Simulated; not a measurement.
# CdHg3O4: from a guess to a relaxed structure, part 2 of 2

The task: take a trial cell of CdHg3O4 to zero force and stress.

DFT PBE, scalar-relativistic, plane waves, PAW. The steps go on from the part before.

**4. Relaxation on the finer mesh**

The end of the coarse run is made exact in the group found at a tolerance of 0.06 Å and reduced to its primitive cell.

The input, input.yaml:

```yaml
crystal:
  lattice:
    - [3.4541150166, 0.0, 0.0]
    - [0.0, 3.4541150166, 0.0]
    - [0.0, 0.0, 9.7771000128]
  atoms:
    - { symbol: Cd, position: [0.5, 0.5, 0.0] }
    - { symbol: Hg, position: [0.0, 0.0, 0.7526473717] }
    - { symbol: Hg, position: [0.0, 0.0, 0.2473526283] }
    - { symbol: Hg, position: [0.5, 0.5, 0.5] }
    - { symbol: O, position: [0.0, 0.0, 0.0] }
    - { symbol: O, position: [0.5, 0.5, 0.242425062] }
    - { symbol: O, position: [0.0, 0.0, 0.5] }
    - { symbol: O, position: [0.5, 0.5, 0.757574938] }
basis:
  ecutwfc: 420
kpoints:
  mp_grid: { grid: [12, 12, 4] }
hamiltonian:
  xc: pbe
scf:
  occupations: { method: gaussian, width: 0.1 }
output:
  forces: true
  stress: true
  eigenvalues: true
relax:
  adjacent_minimum: "off"
  f_tol: 0.01
  max_steps: 80
  cell: { stress_tol: 0.05 }
```

Started as:

```sh
$ dft run input.yaml --threads 1 --pin off --max-ram 2560MiB --backend cpu --events-out ev --progress --plain --runs-dir out
```

Standard output:

```text
Warning: RAYON_NUM_THREADS=1 ignored (pool sized by the plan → 1); use --threads N
Engine: dft, aarch64-unknown-linux-gnu
Pseudopotentials: kind: paw
Pseudopotential: Cd, paw, valence charge 20, recommended cutoff 420 eV (normal), Cd.paw
Pseudopotential: Hg, paw, valence charge 20, recommended cutoff 420 eV (normal), Hg.paw
Pseudopotential: O, paw, valence charge 6, recommended cutoff 420 eV (normal), O.paw
Functional definition: PBE
  parameter kappa = 0.804
  parameter beta = 0.06672455060314922
  exchange = pbe_x(kappa = kappa, mu = beta*pi^2/3)
  correlation = pbe_c(beta = beta)
Crystal: 8 atoms, lattice volume = 116.650 Å³
Basis set: ecut = 420 eV, 2277 PW (Γ), exchange–correlation on 48×48×144 points (8 copies of the dense FFT grid, shifted against one another)
Bands: 63, of which v1, the nominal top of the filled ones, is band 52 counted from 1 (51 counted from 0)
Symmetry: 16 space group operations
Space group: P4/mmm (ITA 123), of the structure as read, at distance tolerance 4.9e-5 Å
k-points: 84 of 576
Non-local potential: Cd, projectors of the file, l = 0: 3, l = 1: 2, l = 2: 2, l = 3: 1
Non-local potential: Hg, projectors of the file, l = 0: 3, l = 1: 2, l = 2: 2, l = 3: 1
Non-local potential: O, projectors of the file, l = 0: 2, l = 1: 2, l = 2: 1
PAW form: soft (Blöchl's): semilocal exchange-correlation on the pseudo side does not see the compensation charge
PAW one-centre angular grid: Cd, 590 points (default); XC on 64 Gauss nodes
PAW one-centre angular grid: Hg, 590 points (default); XC on 64 Gauss nodes
PAW one-centre angular grid: O, 110 points (default); XC on 64 Gauss nodes
Initial density: superposition of atomic densities (neutral atoms: chi_scale 0, normalization atom), corrected by the library's trained network
Initial wavefunctions: pseudopotential atomic-orbital guess
Functional: x = pbe(κ = 0.804, μ = 0.2195149727645171), c = pbe(β = 0.06672455060314922)
SCF iter   1: F=—  HF=-51957.394434 eV  |F-HF|=—  |Δ(HF+E_count)|=         —  Δρ=2.51e-3  dr2=1.34e-2  ethr=1.77e-3  ⟨swp⟩=5.2  Hψ=17403  notcnv=0  defer=77
preconditioner: auto → Kerker (q_TF=auto, 2.677 Å⁻¹)  [metal: Δε(μ)=0.012 eV  Ē_g=12.228 eV  σ=0.100 eV  W_gap=0.07  n_scr=48 (ndim 8)  ℏωp=29.2 eV  f_vac=0.004  D(μ)=1.76/eV (n_scr^D=4)]
SCF iter   2: F=—  HF=-51957.396124 eV  |F-HF|=—  |Δ(HF+E_count)|=   1.69e-3  Δρ=1.29e-3  dr2=6.86e-3  ethr=1.29e-5  ⟨swp⟩=2.0  Hψ=6492  notcnv=0  defer=109
SCF iter   3: F=—  HF=-51957.395627 eV  |F-HF|=—  |Δ(HF+E_count)|=   4.97e-4  Δρ=3.83e-4  dr2=2.31e-3  ethr=6.59e-6  ⟨swp⟩=1.2  Hψ=4844  notcnv=0  defer=109
SCF iter   4: F=—  HF=-51957.395256 eV  |F-HF|=—  |Δ(HF+E_count)|=   3.71e-4  Δρ=2.65e-4  dr2=5.11e-4  ethr=2.22e-6  ⟨swp⟩=1.8  Hψ=5173  notcnv=0  defer=109
SCF iter   5: F=—  HF=-51957.395181 eV  |F-HF|=—  |Δ(HF+E_count)|=   7.44e-5  Δρ=1.07e-4  dr2=5.38e-5  ethr=4.92e-7  ⟨swp⟩=2.0  Hψ=5603  notcnv=0  defer=109
SCF iter   6: F=—  HF=-51957.394965 eV  |F-HF|=—  |Δ(HF+E_count)|=   2.17e-4  Δρ=4.01e-5  dr2=6.07e-6  ethr=5.18e-8  ⟨swp⟩=2.3  Hψ=6798  notcnv=0  defer=109
SCF iter   7: F=—  HF=-51957.394964 eV  |F-HF|=—  |Δ(HF+E_count)|=   5.31e-7  Δρ=1.93e-5  dr2=1.27e-6  ethr=5.84e-9  ⟨swp⟩=2.0  Hψ=7266  notcnv=0  defer=109
SCF iter   8: F=—  HF=-51957.394964 eV  |F-HF|=—  |Δ(HF+E_count)|=   1.87e-7  Δρ=9.25e-6  dr2=2.86e-7  ethr=1.22e-9  ⟨swp⟩=2.0  Hψ=7305  notcnv=0  defer=109
SCF iter   9: F=-51957.394964 eV  HF=-51957.394964 eV  |F-HF|=8.00e-9  |Δ(HF+E_count)|=   6.48e-8  Δρ=3.41e-6  dr2=1.58e-8  ethr=9.62e-11  ⟨swp⟩=8.9  Hψ=21668  notcnv=0
SCF 1 converged in 9 iterations: F = -51957.394964 eV  dr2 = 1.58e-8
relax step   1: F+E_penalty+E_count = -51957.39496380 eV  Δ(F+E_penalty+E_count) = +0.000e0 eV  max|allowed force component| = 2.805e-3 eV/Å  Δτ_max = 0.0000 Å  P = +0.019 GPa  Ω = 116.650 Å³  (9 SCF iters, dr2 threshold 1.00e-7 eV, accepted)
Crystal: 8 atoms, lattice volume = 116.685 Å³
Initial density: handed on by an earlier stage of this run
Initial wavefunctions: those handed on with the density
iter 1 solved again at ethr=8.11e-8 eV; its pass at ethr=3.10e-3 eV (dr2=8.43e-5 eV) is discarded
SCF iter   1: F=—  HF=-51957.395287 eV  |F-HF|=—  |Δ(HF+E_count)|=         —  Δρ=2.68e-4  dr2=4.10e-5  ethr=8.11e-8  ⟨swp⟩=2.2  Hψ=19771  notcnv=0
preconditioner: auto → Kerker (q_TF=auto, 2.676 Å⁻¹)  [metal: Δε(μ)=0.008 eV  Ē_g=12.222 eV  σ=0.100 eV  W_gap=0.04  n_scr=48 (ndim 8)  ℏωp=29.2 eV  f_vac=0.002  D(μ)=1.74/eV (n_scr^D=4)]
SCF iter   2: F=—  HF=-51957.395070 eV  |F-HF|=—  |Δ(HF+E_count)|=   2.18e-4  Δρ=1.29e-4  dr2=1.23e-5  ethr=3.95e-8  ⟨swp⟩=1.1  Hψ=5299  notcnv=0
SCF iter   3: F=—  HF=-51957.395066 eV  |F-HF|=—  |Δ(HF+E_count)|=   3.44e-6  Δρ=1.60e-5  dr2=5.17e-7  ethr=1.18e-8  ⟨swp⟩=1.5  Hψ=5721  notcnv=0
iter 4 did not close the SCF: its close was put off for the readings that it lacked (scf_convergence_deferred on its scf_iter line)
SCF iter   4: F=-51957.395066 eV  HF=-51957.395066 eV  |F-HF|=3.09e-8  |Δ(HF+E_count)|=   1.41e-7  Δρ=4.97e-6  dr2=6.12e-8  ethr=4.97e-10  ⟨swp⟩=2.4  Hψ=8076  notcnv=0
iter 5 did not close the SCF: its close was put off for the readings that it lacked (scf_convergence_deferred on its scf_iter line)
SCF iter   5: F=-51957.395066 eV  HF=-51957.395066 eV  |F-HF|=3.19e-9  |Δ(HF+E_count)|=   4.31e-9  Δρ=1.79e-6  dr2=7.32e-9  ethr=5.88e-11  ⟨swp⟩=2.4  Hψ=8283  notcnv=0
SCF iter   6: F=-51957.395066 eV  HF=-51957.395066 eV  |F-HF|=9.24e-10  |Δ(HF+E_count)|=  2.76e-10  Δρ=6.42e-7  dr2=1.38e-9  ethr=7.04e-12  ⟨swp⟩=1.3  Hψ=14437  notcnv=0
SCF 2 converged in 6 iterations: F = -51957.395066 eV  dr2 = 1.38e-9
relax step   2: F+E_penalty+E_count = -51957.39506595 eV  Δ(F+E_penalty+E_count) = -1.022e-4 eV  max|allowed force component| = 2.466e-3 eV/Å  Δτ_max = 0.0011 Å  P = -0.016 GPa  Ω = 116.685 Å³  energy of the carried Pulay correction = -9.978e-5 eV  (6 SCF iters, dr2 threshold 1.23e-7 eV, accepted)
Crystal: 8 atoms, lattice volume = 116.057 Å³
Basis set: ecut = 420 eV, 2285 PW (Γ), exchange–correlation on 48×48×144 points (8 copies of the dense FFT grid, shifted against one another)
iter 1 solved again at ethr=1.21e-5 eV; its pass at ethr=3.10e-3 eV (dr2=1.25e-2 eV) is discarded
SCF iter   1: F=—  HF=-51957.398503 eV  |F-HF|=—  |Δ(HF+E_count)|=         —  Δρ=4.31e-3  dr2=1.25e-2  ethr=1.21e-5  ⟨swp⟩=1.8  Hψ=25149  notcnv=0
preconditioner: auto → Kerker (q_TF=auto, 2.679 Å⁻¹)  [metal: Δε(μ)=0.009 eV  Ē_g=12.273 eV  σ=0.100 eV  W_gap=0.05  n_scr=48 (ndim 8)  ℏωp=29.2 eV  f_vac=0.002  D(μ)=1.83/eV (n_scr^D=4)]
SCF iter   2: F=—  HF=-51957.396692 eV  |F-HF|=—  |Δ(HF+E_count)|=   1.81e-3  Δρ=2.05e-3  dr2=4.30e-3  ethr=1.21e-5  ⟨swp⟩=1.0  Hψ=5292  notcnv=0
SCF iter   3: F=—  HF=-51957.395879 eV  |F-HF|=—  |Δ(HF+E_count)|=   8.13e-4  Δρ=2.94e-4  dr2=5.91e-4  ethr=4.13e-6  ⟨swp⟩=1.0  Hψ=5296  notcnv=0
SCF iter   4: F=—  HF=-51957.395788 eV  |F-HF|=—  |Δ(HF+E_count)|=   9.14e-5  Δρ=1.23e-4  dr2=1.47e-4  ethr=5.68e-7  ⟨swp⟩=1.0  Hψ=5292  notcnv=0
SCF iter   5: F=—  HF=-51957.395765 eV  |F-HF|=—  |Δ(HF+E_count)|=   2.30e-5  Δρ=7.95e-5  dr2=3.70e-5  ethr=1.42e-7  ⟨swp⟩=1.0  Hψ=5295  notcnv=0
SCF iter   6: F=—  HF=-51957.395565 eV  |F-HF|=—  |Δ(HF+E_count)|=   1.99e-4  Δρ=4.30e-5  dr2=6.81e-6  ethr=3.55e-8  ⟨swp⟩=2.0  Hψ=8871  notcnv=0
SCF iter   7: F=—  HF=-51957.395565 eV  |F-HF|=—  |Δ(HF+E_count)|=   7.77e-7  Δρ=1.29e-5  dr2=5.44e-7  ethr=6.55e-9  ⟨swp⟩=2.1  Hψ=7885  notcnv=0
SCF iter   8: F=—  HF=-51957.395565 eV  |F-HF|=—  |Δ(HF+E_count)|=   4.45e-8  Δρ=4.42e-6  dr2=7.23e-8  ethr=5.24e-10  ⟨swp⟩=2.5  Hψ=8492  notcnv=0
SCF iter   9: F=-51957.395565 eV  HF=-51957.395565 eV  |F-HF|=8.25e-9  |Δ(HF+E_count)|=   5.50e-9  Δρ=1.87e-6  dr2=1.20e-8  ethr=6.46e-11  ⟨swp⟩=3.5  Hψ=14749  notcnv=0
the search or the solves at the SCF's close seem to have found levels that the self-consistency loop had missed (the run counts 2). By its estimate they hold under 1e-12 electrons; where the run keeps them, the occupations were computed again with them
SCF 3 converged in 9 iterations: F = -51957.395565 eV  dr2 = 1.20e-8
relax step   3: F+E_penalty+E_count = -51957.39556462 eV  Δ(F+E_penalty+E_count) = -4.987e-4 eV  max|allowed force component| = 1.925e-2 eV/Å  Δτ_max = 0.0104 Å  P = +0.727 GPa  Ω = 116.057 Å³  energy of the carried Pulay correction = +1.653e-3 eV  (9 SCF iters, dr2 threshold 6.72e-8 eV, rejected (line search))
[... 16 lines left out ...]
relax step   4: F+E_penalty+E_count = -51957.39499126 eV  Δ(F+E_penalty+E_count) = +7.469e-5 eV  max|allowed force component| = 1.369e-2 eV/Å  Δτ_max = 0.0030 Å  P = -0.219 GPa  Ω = 116.897 Å³  energy of the carried Pulay correction = -6.944e-4 eV  (11 SCF iters, accepted)
[... 11 lines left out ...]
relax step   5: F+E_penalty+E_count = -51957.39585082 eV  Δ(F+E_penalty+E_count) = -8.596e-4 eV  max|allowed force component| = 2.846e-2 eV/Å  Δτ_max = 0.0031 Å  P = +0.058 GPa  Ω = 116.640 Å³  energy of the carried Pulay correction = +2.124e-5 eV  (7 SCF iters, dr2 threshold 1.56e-7 eV, accepted)
[... 11 lines left out ...]
relax step   6: F+E_penalty+E_count = -51957.39582705 eV  Δ(F+E_penalty+E_count) = +2.377e-5 eV  max|allowed force component| = 4.009e-4 eV/Å  Δτ_max = 0.0035 Å  P = +0.004 GPa  Ω = 116.696 Å³  energy of the carried Pulay correction = -1.348e-4 eV  (6 SCF iters, dr2 threshold 5.06e-8 eV, accepted)
[... 10 lines left out ...]
relax step   7: F+E_penalty+E_count = -51957.39633278 eV  Δ(F+E_penalty+E_count) = -5.057e-4 eV  max|allowed force component| = 4.572e-4 eV/Å  Δτ_max = 0.0000 Å  P = +0.010 GPa  Ω = 116.696 Å³  stress off target by 6.73e-2 GPa  SCF on the basis re-selected at this cell (its energy is not comparable with the rows above)  (6 SCF iters)
[... 13 lines left out ...]
relax step   8: F+E_penalty+E_count = -51957.39628930 eV  Δ(F+E_penalty+E_count) = +4.348e-5 eV  max|allowed force component| = 1.452e-3 eV/Å  Δτ_max = 0.0011 Å  P = -0.014 GPa  Ω = 116.737 Å³  energy of the carried Pulay correction = -1.283e-4 eV  (8 SCF iters, dr2 threshold 1.13e-8 eV, accepted)
iter 1 solved again at ethr=1.11e-7 eV; its pass at ethr=3.10e-3 eV (dr2=1.16e-4 eV) is discarded
SCF iter   1: F=—  HF=-51957.396434 eV  |F-HF|=—  |Δ(HF+E_count)|=         —  Δρ=1.21e-4  dr2=3.98e-7  ethr=1.11e-7  ⟨swp⟩=3.0  Hψ=29353  notcnv=0
preconditioner: auto → Kerker (q_TF=auto, 2.676 Å⁻¹)  [metal: Δε(μ)=0.030 eV  Ē_g=12.230 eV  σ=0.100 eV  W_gap=0.16  n_scr=48 (ndim 8)  ℏωp=29.2 eV  f_vac=0.003  D(μ)=1.85/eV (n_scr^D=4)]
SCF iter   2: F=—  HF=-51957.396346 eV  |F-HF|=—  |Δ(HF+E_count)|=   8.77e-5  Δρ=6.13e-5  dr2=1.02e-7  ethr=3.83e-10  ⟨swp⟩=2.0  Hψ=9264  notcnv=0
SCF iter   3: F=—  HF=-51957.396385 eV  |F-HF|=—  |Δ(HF+E_count)|=   3.88e-5  Δρ=3.81e-6  dr2=2.94e-9  ethr=9.79e-11  ⟨swp⟩=2.5  Hψ=7464  notcnv=0
SCF iter   4: F=—  HF=-51957.396385 eV  |F-HF|=—  |Δ(HF+E_count)|=   1.23e-7  Δρ=7.17e-7  dr2=1.09e-9  ethr=2.83e-12  ⟨swp⟩=1.0  Hψ=5292  notcnv=0
SCF iter   5: F=—  HF=-51957.396385 eV  |F-HF|=—  |Δ(HF+E_count)|=  2.47e-10  Δρ=2.27e-7  dr2=2.64e-10  ethr=1.05e-12  ⟨swp⟩=2.1  Hψ=7336  notcnv=0
SCF iter   6: F=-51957.396385 eV  HF=-51957.396385 eV  |F-HF|=1.46e-11  |Δ(HF+E_count)|=  8.73e-11  Δρ=3.31e-7  dr2=7.96e-11  ethr=1.00e-12  ⟨swp⟩=4.2  Hψ=15079  notcnv=0
SCF 9 converged in 6 iterations: F = -51957.396385 eV  dr2 = 7.96e-11
relax step   9: F+E_penalty+E_count = -51957.39638529 eV  Δ(F+E_penalty+E_count) = -9.598e-5 eV  max|allowed force component| = 1.442e-3 eV/Å  Δτ_max = 0.0000 Å  P = -0.013 GPa  Ω = 116.737 Å³  stress off target by 2.36e-2 GPa  SCF on the basis re-selected at this cell (its energy is not comparable with the rows above)  (6 SCF iters)
basis re-selected at this cell: Δ(F+E_penalty+E_count) = -9.598e-5 eV, ΔP = +0.001 GPa vs the last step (what re-selecting the basis moved, of the pressure what is left beyond the Pulay correction that the steps carried, after the strain that the cell walked since its last selection, with what the two solves' SCF thresholds leave and, on support functions, any second-order correction that the steps lacked; it is no measure of the basis error at this ecutwfc). This SCF's stress stands 2.36e-2 GPa from its target on what of the cell is left free (relax.cell.stress_tol is 5.00e-2 GPa) and its largest allowed force component is 1.44e-3 eV/Å (relax.f_tol is 1.00e-2 eV/Å): within both
SCF converged after 6 iterations
Free energy (F): -51957.396385 eV
Harris-Foulkes:  -51957.396385 eV  (|F-HF|=1.46e-11)
Internal energy: -51957.387136 eV  (E = F + TS)
E sigma→0 (E₀):  -51957.391761 eV
Entropy (-TS):   -0.009249 eV (-1.156 meV/atom)
Fermi energy:    12.381189 eV
--- Per-component energies (eV) ---
  E_band       = -1502.434540
  E_kinetic    = 3000.518475
  E_local      = -11276.421321  (includes V_loc(G=0)·N_el)
  E_nonlocal   = 454.796350
  E_hartree    = 4849.522313
  E_xc         = -1126.076569
  E_vxc        = -1375.905777  (∫ρ·V_xc dr)
  E_paw        = -34548.660177  (= ΣΔE_a)
  E_vpaw       = -2004.478370  (= ΣTr[D̂ρ^β])
  E_aug_tail   = 0.011726  (compensation charges beyond the density's cutoff)
  E_ewald      = -13311.077933
  E_smearing   = -0.009249  (= −TS)
  E_closure    = 0.000000  (closes the sum)
  Σ components = -51957.396385   (vs F -51957.396385, Δ=0.00e0)
--- Forces (eV/Å), atoms counted from 1 ---
  atom   1  Cd     0.00000000    -0.00000000     0.00000000
  atom   2  Hg    -0.00000000     0.00000000     0.00144240
  atom   3  Hg     0.00000000    -0.00000000    -0.00144240
  atom   4  Hg    -0.00000000     0.00000000     0.00000000
  atom   5  O      0.00000000    -0.00000000     0.00000000
  atom   6  O     -0.00000000    -0.00000000    -0.00046093
  atom   7  O     -0.00000000     0.00000000     0.00000000
  atom   8  O      0.00000000     0.00000000     0.00046093
  max |Σ_I F_I| component: 2.17e-19 eV/Å
--- Stress (GPa, compression-positive) ---
       -0.023608       0.000000       0.000000
        0.000000      -0.023608       0.000000
        0.000000       0.000000       0.007908
  P = ⅓ Tr σ = -0.0131 GPa (-0.131 kbar)
--- Band table (eV; the first three rows and the last of 84) ---
  k-point 0: bands = ["-100.9321", "-100.8493", "-100.8493", "-88.4061", "-49.4978", "-49.4946", "-49.4946", "-49.4394", "-49.4394", "-49.4380", "-49.3551", "-49.3551", "-49.3551", "-49.3551", "-49.3543", "-49.3539", "-5.1149", "-4.8027", "-4.7870", "-4.4137", "5.2198", "5.3843", "5.6038", "5.6038", "5.7565", "6.1683", "6.2649", "6.4824", "6.6403", "6.8474", "6.9137", "6.9137", "7.1072", "7.1072", "7.2118", "7.3648", "7.4390", "7.5116", "7.5116", "7.5705", "8.1264", "9.0233", "9.1260", "9.8045", "9.8045", "10.2443", "10.3357", "10.3357", "10.3778", "10.3778", "10.6710", "10.7617", "10.7617", "13.3661", "14.2935", "15.0148", "19.5233", "21.4490", "21.5596", "23.5858", "24.2656", "24.2656", "24.5768"]
  k-point 1: bands = ["-100.9321", "-100.8493", "-100.8493", "-88.4061", "-49.4978", "-49.4946", "-49.4946", "-49.4394", "-49.4394", "-49.4380", "-49.3551", "-49.3551", "-49.3551", "-49.3551", "-49.3542", "-49.3540", "-5.0936", "-4.8817", "-4.7313", "-4.4121", "5.2200", "5.4279", "5.6037", "5.6037", "5.7566", "6.2603", "6.3000", "6.4927", "6.6345", "6.7792", "6.8942", "6.8942", "7.1595", "7.1595", "7.1811", "7.2108", "7.3679", "7.4369", "7.4712", "7.4712", "8.4398", "8.9998", "9.1319", "9.7836", "9.8638", "9.8638", "10.2284", "10.2284", "10.4273", "10.4273", "10.7673", "10.7673", "11.4144", "13.2432", "13.9940", "15.1378", "19.4671", "20.3590", "23.2965", "23.5861", "24.2648", "24.2648", "24.5141"]
  k-point 2: bands = ["-100.9321", "-100.8493", "-100.8493", "-88.4061", "-49.4978", "-49.4946", "-49.4946", "-49.4394", "-49.4394", "-49.4380", "-49.3551", "-49.3551", "-49.3551", "-49.3551", "-49.3541", "-49.3541", "-5.0622", "-4.9374", "-4.7091", "-4.4105", "5.2201", "5.4770", "5.6035", "5.6035", "5.7566", "6.2559", "6.5036", "6.6154", "6.6278", "6.7060", "6.7185", "6.8794", "6.8794", "7.2098", "7.2217", "7.2217", "7.3711", "7.4164", "7.4164", "7.4347", "8.6703", "8.9465", "9.1523", "9.5460", "9.9600", "9.9600", "10.1151", "10.1151", "10.4460", "10.4460", "10.7723", "10.7723", "12.3632", "12.5256", "13.9499", "15.1505", "19.3870", "20.0250", "23.5863", "24.2638", "24.2638", "24.4735", "24.5576"]
  k-point 83: bands = ["-100.9319", "-100.8491", "-100.8491", "-88.4058", "-49.4993", "-49.4993", "-49.4970", "-49.4465", "-49.4465", "-49.4368", "-49.3621", "-49.3621", "-49.3621", "-49.3621", "-49.3532", "-49.3532", "-4.6581", "-4.5533", "-4.5372", "-4.2493", "5.3149", "5.3149", "5.5679", "5.9514", "6.0692", "6.3151", "6.3151", "6.8240", "6.8240", "6.8713", "6.9299", "6.9655", "7.0401", "7.0401", "7.6313", "7.6862", "7.7209", "7.7210", "7.7629", "7.7784", "8.5528", "8.5528", "8.8093", "8.8093", "9.5355", "9.5355", "9.8565", "9.8565", "10.0454", "10.0729", "10.0816", "10.2454", "14.0332", "14.3112", "14.4449", "16.3966", "19.6994", "19.6994", "20.0857", "20.0857", "21.8078", "21.8078", "21.8651"]
--- Relaxed structure (7 steps of the walk, 6 accepted, 2 SCFs on fresh bases) ---
  F+E_penalty+E_count = -51957.39638529 eV   max|allowed force component| = 1.442e-3 eV/Å   (the final SCF, on the basis selected at the relaxed cell)
  cell:  # Å, volume = 116.7368 Å³
    - [3.4351833790440454, -3.539887113248908e-33, -2.6932062713255594e-33]
    - [-3.539887113248908e-33, 3.4351833790440454, 5.616167054673748e-34]
    - [-7.623297980551391e-33, 1.589693068072389e-33, 9.892538952723383]
  atoms:
    - { symbol: Cd, position: [0.5, 0.5, -5.631234363916676e-21] }
    - { symbol: Hg, position: [-6.1736597024822e-35, 6.195472517236625e-36, 0.7531898481943202] }
    - { symbol: Hg, position: [1.1445163919984724e-35, 5.759866649504529e-36, 0.24681015180567983] }
    - { symbol: Hg, position: [0.5, 0.5, 0.5000000000000001] }
    - { symbol: O, position: [-6.26826469993058e-34, 9.898122392959528e-36, -5.6312343639166754e-21] }
    - { symbol: O, position: [0.5, 0.5, 0.24181685866980238] }
    - { symbol: O, position: [7.2025064426005195e-34, 1.4526434737613108e-35, 0.5000000000000001] }
    - { symbol: O, position: [0.5, 0.5, 0.7581831413301978] }
```

It took 5.2 min on 1 thread of Arm Neoverse V1, shared host; peak memory 0.68 GiB.

The steps of the relaxation:

```
step  energy from step 1 (eV/cell)  largest force component (eV/Å)  pressure (GPa)  volume (Å³)
   1                        0.0000                          0.0028            0.02       116.65
   2                       -0.0001                          0.0025           -0.02       116.69
   3                       -0.0006                          0.0193            0.73       116.06
   4                        0.0000                          0.0137           -0.22       116.90
   5                       -0.0009                          0.0285            0.06       116.64
   6                       -0.0009                          0.0004            0.00       116.70
   7                       -0.0014                          0.0005            0.01       116.70
   8                       -0.0013                          0.0015           -0.01       116.74
   9                       -0.0014                          0.0014           -0.01       116.74
```

Step 1 is the start. Steps 7, 9 each repeat the geometry before them on a plane-wave basis chosen anew, so the energy can jump there without any move. Step 3 was tried and not accepted.

|  | before | after | change |
| --- | --- | --- | --- |
| a (Å) | 3.454 | 3.435 | -0.5 % |
| b (Å) | 3.454 | 3.435 | -0.5 % |
| c (Å) | 9.777 | 9.893 | +1.2 % |
| volume (Å³/atom) | 14.58 | 14.59 | +0.1 % |
| shortest distance (Å) | 2.370 | 2.392 | +0.9 % |
| space group (0.01 Å) | P4/mmm | P4/mmm | same |

The run keeps the 16 symmetry operations of the start, so it could not have lowered the symmetry.

**5. Summary of results**

The summary covers parts 1 to 2. Changes of volume or cell count from the first structure of part 1.

```
                                                              quantity                                                                      value
                                symmetry at the end (tolerance 0.05 Å)                                               space group P4/mmm (No. 123)
                                                     conventional cell  a = 3.435 Å, b = 3.435 Å, c = 9.893 Å, α = 90.00°, β = 90.00°, γ = 90.00°
                                                                volume                                                              14.59 Å³/atom
energy over the elements (uncorrected; H, N, O, F and Cl as molecules)                                                              -0.34 eV/atom
                                                       gap on the mesh                                                               none (metal)
```

**Reading.** The space group P4/mmm (No. 123) is kept, and the volume per atom shrinks by 17.4 % from the first guess. A negative formation energy is needed for stability but isn't enough; other structures and compounds were not set against it here. No finished test with a distortion of lower symmetry is shown, so the end may be a saddle point. The runs treat Hg without spin-orbit coupling.
